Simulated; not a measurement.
**Mo3Ir: a trial structure relaxed**

Aim: relax Mo3Ir from this start, Ni3Sn (D0_19) type (P6_3/mmc, No. 194), and see where it ends.

Method: DFT PBE, scalar-relativistic, plane waves, PAW.

### 1 The structure to begin with

Symmetry: P6_3/mmc, No. 194, hexagonal system. Conventional cell: a = 5.663 Å, b = 5.663 Å, c = 4.545 Å, α = 90.00°, β = 90.00°, γ = 120.00°. Mo (site symmetry mm2) has 4 Ir at 2.80 to 2.83 Å and 8 Mo at 2.80 to 2.84 Å as nearest neighbours. Ir (site symmetry -6m2) is surrounded by 12 Mo at 2.80 to 2.83 Å.

Structure file:

```
CELL_PARAMETERS angstrom
5.66286 0.00000 0.00000
-2.83143 4.90418 0.00000
0.00000 0.00000 4.54532
ATOMIC_POSITIONS crystal
Mo 0.83300 0.66600 0.25000
Mo 0.16700 0.83300 0.75000
Mo 0.33400 0.16700 0.25000
Mo 0.16700 0.33400 0.75000
Mo 0.83300 0.16700 0.25000
Mo 0.66600 0.83300 0.75000
Ir 0.33333 0.66667 0.25000
Ir 0.66667 0.33333 0.75000
```

### 2 Probe: one point at the start

The input, input.yaml:

```yaml
crystal:
  lattice:
    - [5.6628612895, 0.0, 0.0]
    - [-2.8314306448, 4.9041817348, 0.0]
    - [0.0, 0.0, 4.5453199208]
  atoms:
    - { symbol: Mo, position: [0.833, 0.666, 0.25] }
    - { symbol: Mo, position: [0.167, 0.833, 0.75] }
    - { symbol: Mo, position: [0.334, 0.167, 0.25] }
    - { symbol: Mo, position: [0.167, 0.334, 0.75] }
    - { symbol: Mo, position: [0.833, 0.167, 0.25] }
    - { symbol: Mo, position: [0.666, 0.833, 0.75] }
    - { symbol: Ir, position: [0.3333333333, 0.6666666667, 0.25] }
    - { symbol: Ir, position: [0.6666666667, 0.3333333333, 0.75] }
basis:
  ecutwfc: 420
kpoints:
  mp_grid: { grid: [6, 6, 4] }
hamiltonian:
  xc: pbe
scf:
  occupations: { method: gaussian, width: 0.1 }
  lower_state_search: "off"
output:
  forces: true
  stress: true
  eigenvalues: true
```

Run with:

```bash
$ dft run input.yaml --threads 1 --pin off --max-ram 2560MiB --backend cpu --events-out ev --progress --plain --runs-dir out
```

The program printed, cut to the lines that bear on the results:

```text
[...]
SCF converged after 6 iterations
Free energy (F): -53606.427592 eV
[...]
E sigma→0 (E₀):  -53606.388898 eV
Entropy (-TS):   -0.077387 eV (-9.673 meV/atom)
Fermi energy:    20.876006 eV
[...]
--- Forces (eV/Å), atoms counted from 1 ---
  atom   1  Mo    -0.00000000     0.17905690     0.00000000
  atom   2  Mo    -0.15506782     0.08952845     0.00000000
  atom   3  Mo    -0.15506782    -0.08952845     0.00000000
  atom   4  Mo     0.00000000    -0.17905690     0.00000000
  atom   5  Mo     0.15506782    -0.08952845     0.00000000
  atom   6  Mo     0.15506782     0.08952845     0.00000000
  atom   7  Ir    -0.00000000    -0.00000000     0.00000000
  atom   8  Ir    -0.00000000     0.00000000     0.00000000
[...]
--- Stress (GPa, compression-positive) ---
       -4.870357       0.000000       0.000000
        0.000000      -4.870357       0.000000
        0.000000       0.000000      -6.125920
  P = ⅓ Tr σ = -5.2889 GPa (-52.889 kbar)
--- Band table (eV; the first three rows and the last of 21) ---
[...]
```

Run time: 9.5 s. Hardware: 1 thread of Arm Neoverse V1, shared host; peak memory 0.46 GiB.

From the probe: pressure -5.3 GPa, largest force 0.18 eV/Å, gap on this mesh none (metal). With stress or forces this large, a rough relaxation on a coarse mesh goes ahead of the careful one.

(Continued in part 2 of 4.)
